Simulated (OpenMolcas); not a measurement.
**Pt²⁺ among point charges: CASSCF and CASPT2 levels and susceptibility**

Aim: the splitting of the states of Pt²⁺ in the field of 5 point charges, its lowest levels with spin-orbit coupling and its magnetic susceptibility.

The numbers are computed with OpenMolcas 26.06 (state-averaged CASSCF and CASPT2, spin-orbit coupling by RASSI with atomic mean-field integrals), except any that are marked as measured or tabulated.

## 1. Starting point

- Species: Pt²⁺ (platinum, Z = 78, 76 electrons)
- Basis: ANO-RCC-VDZP [7s6p4d2f], 59 functions
- Scalar Hamiltonian: DKH2, point nucleus
- Inactive shells: 1s 2s 2p 3s 3p 3d 4s 4p 4d 4f 5s 5p
- Active space: 8 electrons in 5 orbitals (5d)
- Some configurations of this space: 5d⁸
- Orbitals: optimised for each spin and parity, averaged over all roots

The outer shells:

5d8
```
5d [↑↓][↑↓][↑↓][↑ ][↑ ]
```

The ion sits among 5 point charges of -0.75 e arranged as a square pyramid (C4v), 1.78 Å from the ion.

Each step is its own input file, run in one work folder so that later steps find the files of earlier ones. Labels, J, g values, rates, χT and fits are worked out afterwards by a script from the matrices that RASSI stores.

## 2. GATEWAY and SEWARD: basis and integrals

File a.inp:

```
&GATEWAY
Coord
1

Pt 0.0 0.0 0.0
Basis=ANO-RCC-VDZP
Group=NoSym
NoMove
AngMom=0.0 0.0 0.0
AMFI
XField
5 Angstrom 0
1.780000 0.000000 0.000000 -0.750000
0.000000 1.780000 0.000000 -0.750000
-1.780000 0.000000 0.000000 -0.750000
0.000000 -1.780000 0.000000 -0.750000
0.000000 0.000000 1.780000 -0.750000
&SEWARD
```

Launch:

```bash
$ OMP_NUM_THREADS=1 MOLCAS_MEM=1689 MOLCAS_PROJECT=a pymolcas a.inp > a.log
```

Log:

```text
Basis set label: PT.ANO-RCC...7S6P4D2F.

      Electronic valence basis set:
      ------------------
      Associated Effective Charge  78.000000 au
      Associated Actual Charge     78.000000 au
      Nuclear Model: Point charge

      Shell  nPrim  nBasis  Cartesian Spherical Contaminant
         s      24       7        X
         p      21       6        X
         d      15       4                 X
         f      11       2                 X
                  Relativistic Douglas-Kroll-Hess integrals:
                    - DKH order of Hamiltonian: 2
                    - DKH order of Properties : 0
                  Atomic mean-field integrals
```

## 3. CASSCF: triplets, 10 roots

File a.inp:

```
&RASSCF
FileOrb=start.orb
Symmetry=1
Spin=3
nActEl=8 0 0
Inactive=34
Ras2=5
CIRoot=10 10 1
SDav=10
CIMx=300
Iter=120 100
PrWF=0.3
OrbListing=Nothing
MaxOrb=0
>>> COPY $Project.JobIph JOB001
```

Launch:

```bash
$ OMP_NUM_THREADS=1 MOLCAS_MEM=1689 MOLCAS_PROJECT=a pymolcas a.inp > a.log
```

start.orb holds the contracted functions of the basis, ordered by shell, or the orbitals of the step before.

Log, shortened:

```text
[...]
      Number of active orbitals                  5
[...]
      Spin quantum number                      1.0
[...]
      Active orbitals                            5
[...]
      Number of CSFs                            10
      Number of root(s) required                10
[...]
      Convergence after 12 iterations
[...]
      Natural orbitals and occupation numbers for root  1
      sym 1:   2.000000   2.000000   1.000000   2.000000   1.000000
      Natural orbitals and occupation numbers for root  2
      sym 1:   1.969944   1.969944   2.000000   1.030056   1.030056
      Natural orbitals and occupation numbers for root  3
      sym 1:   1.969944   1.030056   1.030056   1.969944   2.000000
::    RASSCF root number  1 Total energy: -18397.33177999
::    RASSCF root number  2 Total energy: -18397.31665887
::    RASSCF root number  3 Total energy: -18397.31665887
[...]
::    RASSCF root number  7 Total energy: -18397.28360600
::    RASSCF root number  8 Total energy: -18397.24624748
::    RASSCF root number  9 Total energy: -18397.22987434
::    RASSCF root number 10 Total energy: -18397.22987434
```

## 4. Reference wave functions, singlets, 15 roots

File a.inp:

```
&RASSCF
FileOrb=start.orb
Symmetry=1
Spin=1
nActEl=8 0 0
Inactive=34
Ras2=5
CIRoot=15 15 1
SDav=15
CIMx=300
Iter=120 100
PrWF=0.3
OrbListing=Nothing
MaxOrb=0
>>> COPY $Project.JobIph JOB002
```

Log, shortened:

```text
[...]
      Number of active orbitals                  5
[...]
      Spin quantum number                      0.0
[...]
      Active orbitals                            5
[...]
      Number of CSFs                            15
      Number of root(s) required                15
[...]
      Convergence after  7 iterations
[...]
      Natural orbitals and occupation numbers for root  1
      sym 1:   1.951444   1.941481   1.998130   0.157501   1.951444
      Natural orbitals and occupation numbers for root  2
      sym 1:   1.954330   2.000000   1.045670   1.045670   1.954330
      Natural orbitals and occupation numbers for root  3
      sym 1:   1.084374   1.915626   2.000000   1.084374   1.915626
::    RASSCF root number  1 Total energy: -18397.29100735
::    RASSCF root number  2 Total energy: -18397.28369753
::    RASSCF root number  3 Total energy: -18397.25920599
[...]
::    RASSCF root number 12 Total energy: -18397.20324511
::    RASSCF root number 13 Total energy: -18397.20144395
::    RASSCF root number 14 Total energy: -18397.19881574
::    RASSCF root number 15 Total energy: -18397.10064716
```

## 5. State interaction with spin-orbit coupling

File a.inp:

```
&RASSI
NrOfJobIphs=2 10 15
1 2 3 4 5 6 7 8 9 10
1 2 3 4 5 6 7 8 9 10 11 12 13 14 15
IphNames
JOB001
JOB002
EJob
SpinOrbit
DIPRint=1.0
SOCoupling=1000.0
Subsets=2
Property=9
'ANGMOM' 1 'ANGMOM' 2 'ANGMOM' 3 'MLTPL  1' 1 'MLTPL  1' 2 'MLTPL  1' 3
'AMFI' 1 'AMFI' 2 'AMFI' 3
SOProperty=3
'ANGMOM' 1 'ANGMOM' 2 'ANGMOM' 3
```

Launch:

```bash
$ OMP_NUM_THREADS=1 MOLCAS_MEM=1689 MOLCAS_PROJECT=a pymolcas a.inp > a.log
```

Log, shortened:

```text
SPIN-FREE ENERGIES:
  (Shifted by EMIN (a.u.) =     -18397.3317799903)
 SF State       Relative EMIN(au)   Rel lowest level(eV)    D:o, cm**(-1)      L_eff
     1             0.0000000000        0.0000000000              0.0000         3.0
     2             0.0151211186        0.4114665989           3318.7019         2.9
     3             0.0151211186        0.4114665989           3318.7019         2.9
     4             0.0292556417        0.7960865673           6420.8712         2.5
     5             0.0371105973        1.0098307968           8144.8347         3.0
    11             0.0407726389        1.1094800248           8948.5599         3.1
    12             0.0480824612        1.3083904227          10552.8804         2.5
     6             0.0481739878        1.3108809878          10572.9682         3.0
     7             0.0481739878        1.3108809878          10572.9682         3.0
    13             0.0725739993        1.9748391263          15928.1517         2.7
[...]
Eigenvalues of complex Hamiltonian:
   -----------------------------------
  (Shifted by EMIN (a.u.) =     -18397.3317799903)
 SO State       Relative EMIN(au)   Rel lowest level(eV)    D:o, cm**(-1)     J-value
     1            -0.0238943247        0.0000000000              0.0000         3.4
     2            -0.0238597046        0.0009420613              7.5982         3.0
     3            -0.0238597046        0.0009420615              7.5982         3.0
     4            -0.0174542441        0.1752435204           1413.4343         2.0
     5            -0.0140602349        0.2675992165           2158.3332         1.6
     6            -0.0038771653        0.5446946574           4393.2587         3.0
     7            -0.0021796782        0.5908856330           4765.8140         3.0
     8            -0.0003283853        0.6412618807           5172.1259         3.3
     9            -0.0003283853        0.6412618808           5172.1259         3.3
    10             0.0236384698        1.2934332299          10432.2425         2.3
    11             0.0257487230        1.3508561465          10895.3896         2.3
[...]
```

These steps took 6.5 s in all on 1 thread of Arm Neoverse V1, shared host.

States without spin-orbit coupling:

```
  state  degeneracy  E (cm-1)  free-ion L (%)
triplet           1         0         F (100)
triplet           2      3319          F (97)
triplet           1      6421          F (66)
triplet           1      8145         F (100)
singlet           1      8949          G (51)
singlet           1     10553          D (77)
triplet           2     10573         F (100)
singlet           2     15928          D (69)
singlet           1     15966         G (100)
singlet           1     17697          D (88)
triplet           1     18772          P (66)
singlet           1     22312          G (51)
triplet           2     22366          P (96)
singlet           2     25149          G (78)
singlet           1     27614          G (96)
singlet           2     28210          G (91)
singlet           1     28605          G (77)
singlet           1     29182          G (88)
singlet           1     50728          S (95)
```

With spin-orbit coupling:

```json
{"E (cm-1)": "0.0", "Degeneracy": "1", "2S+1": "3", "g": ""}
{"E (cm-1)": "7.6", "Degeneracy": "2", "2S+1": "3", "g": "0.00 0.00 5.58"}
{"E (cm-1)": "1413", "Degeneracy": "1", "2S+1": "3", "g": ""}
{"E (cm-1)": "2158", "Degeneracy": "1", "2S+1": "3", "g": ""}
{"E (cm-1)": "4393", "Degeneracy": "1", "2S+1": "3", "g": ""}
{"E (cm-1)": "4766", "Degeneracy": "1", "2S+1": "3", "g": ""}
{"E (cm-1)": "5172", "Degeneracy": "2", "2S+1": "3", "g": "0.00 0.00 0.81"}
{"E (cm-1)": "10432", "Degeneracy": "1", "2S+1": "3", "g": ""}
{"E (cm-1)": "10895", "Degeneracy": "2", "2S+1": "3", "g": "0.00 0.00 1.83"}
{"E (cm-1)": "10984", "Degeneracy": "1", "2S+1": "3", "g": ""}
{"E (cm-1)": "12015", "Degeneracy": "1", "2S+1": "3", "g": ""}
{"E (cm-1)": "13046", "Degeneracy": "2", "2S+1": "3", "g": "0.00 0.00 1.17"}
{"E (cm-1)": "13527", "Degeneracy": "1", "2S+1": "3", "g": ""}
{"E (cm-1)": "15818", "Degeneracy": "1", "2S+1": "3", "g": ""}
{"E (cm-1)": "16147", "Degeneracy": "2", "2S+1": "3", "g": "0.00 0.00 1.07"}
{"E (cm-1)": "16354", "Degeneracy": "1", "2S+1": "3", "g": ""}
{"E (cm-1)": "20463", "Degeneracy": "2", "2S+1": "3", "g": "0.00 0.00 1.86"}
{"E (cm-1)": "20592", "Degeneracy": "1", "2S+1": "1", "g": ""}
{"E (cm-1)": "20741", "Degeneracy": "1", "2S+1": "3", "g": ""}
{"E (cm-1)": "22526", "Degeneracy": "1", "2S+1": "1", "g": ""}
{"E (cm-1)": "24780", "Degeneracy": "1", "2S+1": "3", "g": ""}
{"E (cm-1)": "24933", "Degeneracy": "1", "2S+1": "3", "g": ""}
{"E (cm-1)": "26643", "Degeneracy": "1", "2S+1": "3", "g": ""}
{"E (cm-1)": "27206", "Degeneracy": "1", "2S+1": "3", "g": ""}
```

Principal g values are given for doublets only; a zero marks a field direction without first-order Zeeman splitting.

Powder χT (cm³ K/mol): 0.96 at 2 K, 1.92 at 5 K, 2.31 at 10 K, 2.41 at 20 K, 2.44 at 50 K, 2.47 at 100 K, 2.50 at 150 K, 2.53 at 200 K, 2.56 at 250 K, 2.59 at 300 K.

## 6. CASPT2: IPEA 0.25, imaginary shift 0.1 (closed shells correlated: 4f 5s 5p)

File a.inp:

```
>>> COPY JOB001 $Project.JobIph
&CASPT2
Multistate=10 1 2 3 4 5 6 7 8 9 10
NoMult
Frozen=23
IPEA=0.25
Imaginary=0.1
MaxIter=60
WThr=0.0 0.3 0.05
PrWF=0.5
NoMix
>>> COPY JOB002 $Project.JobIph
&CASPT2
Multistate=15 1 2 3 4 5 6 7 8 9 10 11 12 13 14 15
NoMult
Frozen=23
IPEA=0.25
Imaginary=0.1
MaxIter=60
WThr=0.0 0.3 0.05
PrWF=0.5
NoMix
```

Log, shortened:

```text
[...]
      Active orbitals                            5
[...]
      E2 (Variational):          -0.3638572162
      Total energy:          -18397.6956372065
[...]
::    CASPT2 Root  1     Total energy: -18397.69563721
::    CASPT2 Root  2     Total energy: -18397.68330306
[...]
::    CASPT2 Root 12     Total energy: -18397.57329515
::    CASPT2 Root 13     Total energy: -18397.57317515
::    CASPT2 Root 14     Total energy: -18397.57084519
::    CASPT2 Root 15     Total energy: -18397.49114069
```

This run took 6.1 s in all on 1 thread of Arm Neoverse V1, shared host.

SS-CASPT2: lowest energy less the reference's lowest, -0.3639 hartree; reference weights 0.918 to 0.929.

Spin-free states:

```csv
state,degeneracy,E (cm-1),free-ion L (%)
triplet,1,0,F (100)
triplet,2,2707,F (97)
triplet,1,5076,F (66)
singlet,1,7191,G (51)
triplet,1,8645,F (100)
singlet,1,8675,D (77)
triplet,2,10385,F (100)
singlet,2,13446,D (69)
singlet,1,14046,G (100)
singlet,1,16038,D (88)
triplet,1,17384,P (66)
triplet,2,20608,P (96)
singlet,1,21164,G (51)
singlet,2,23396,G (78)
singlet,1,26486,G (96)
singlet,2,26851,G (91)
singlet,1,26877,G (77)
singlet,1,27389,G (88)
singlet,1,44882,S (95)
```

With spin-orbit coupling:

| E (cm-1) | Degeneracy | 2S+1 | g |
| --- | --- | --- | --- |
| 0 | 1 | 3 |  |
| 37 | 2 | 3 | 0.00 0.00 5.21 |
| 930 | 1 | 3 |  |
| 1750 | 1 | 3 |  |
| 3280 | 1 | 3 |  |
| 4430 | 1 | 3 |  |
| 4600 | 2 | 3 | 0.00 0.00 0.79 |
| 9940 | 1 | 3 |  |
| 10420 | 1 | 3 |  |
| 10660 | 2 | 3 | 0.00 0.00 1.48 |
| 11490 | 1 | 3 |  |
| 12610 | 2 | 3 | 0.00 0.00 1.01 |
| 13180 | 1 | 3 |  |
| 14960 | 2 | 3 | 0.00 0.00 0.56 |
| 15240 | 1 | 3 |  |
| 16210 | 1 | 3 |  |
| 19360 | 1 | 1 |  |
| 19990 | 1 | 3 |  |
| 20050 | 2 | 3 | 0.00 0.00 1.57 |
| 21020 | 1 | 1 |  |
| 23790 | 1 | 3 |  |
| 24200 | 1 | 3 |  |
| 24860 | 1 | 3 |  |
| 25950 | 1 | 3 |  |

Powder χT (cm³ K/mol): 0.21 at 2 K, 0.52 at 5 K, 1.03 at 10 K, 1.79 at 20 K, 2.37 at 50 K, 2.48 at 100 K, 2.53 at 150 K, 2.57 at 200 K, 2.61 at 250 K, 2.65 at 300 K.

## 7. The methods side by side

A. CASSCF
B. SS-CASPT2, IPEA 0.25, imaginary shift 0.1 (closed shells correlated: 4f 5s 5p)

```csv
method,ground state,first state of that spin (cm-1),first gap with spin-orbit (cm-1),χT at 300 K
A,triplet,triplet 3319,7.6,2.59
B,triplet,triplet 2707,36.8,2.65
```

## 8. What came out

| quantity | value |
| --- | --- |
| method | SS-CASPT2, IPEA 0.25, imaginary shift 0.1 (closed shells correlated: 4f 5s 5p) |
| spin-free ground state | triplet, 1-fold in its orbital part |
| first state of the same spin within the active space | triplet at 2710 cm⁻¹ |
| lowest level | 1-fold |
| next level | 36.8 cm⁻¹ |
| χT at 300 K | 2.65 cm³ K/mol |
| effective moment at 300 K | 4.60 μB |

Cost by method:

```csv
method,time of its own steps,time with the reference
A. CASSCF,6.5 s,6.5 s
"B. SS-CASPT2, IPEA 0.25, imaginary shift 0.1, +4f 5s 5p",6.1 s,13 s
```

Times are of one thread on a shared host.

What this shows: The spin-free ground state (triplet) comes to 100 % from free-ion F terms and keeps the highest spin of the shell. χT at 300 K is 2.65, against 1.00 cm³ K/mol for the spin alone, so orbital moment adds to it. The field of point charges can differ much from that of real complexes. This is an electrostatic model: the charges have no orbitals.
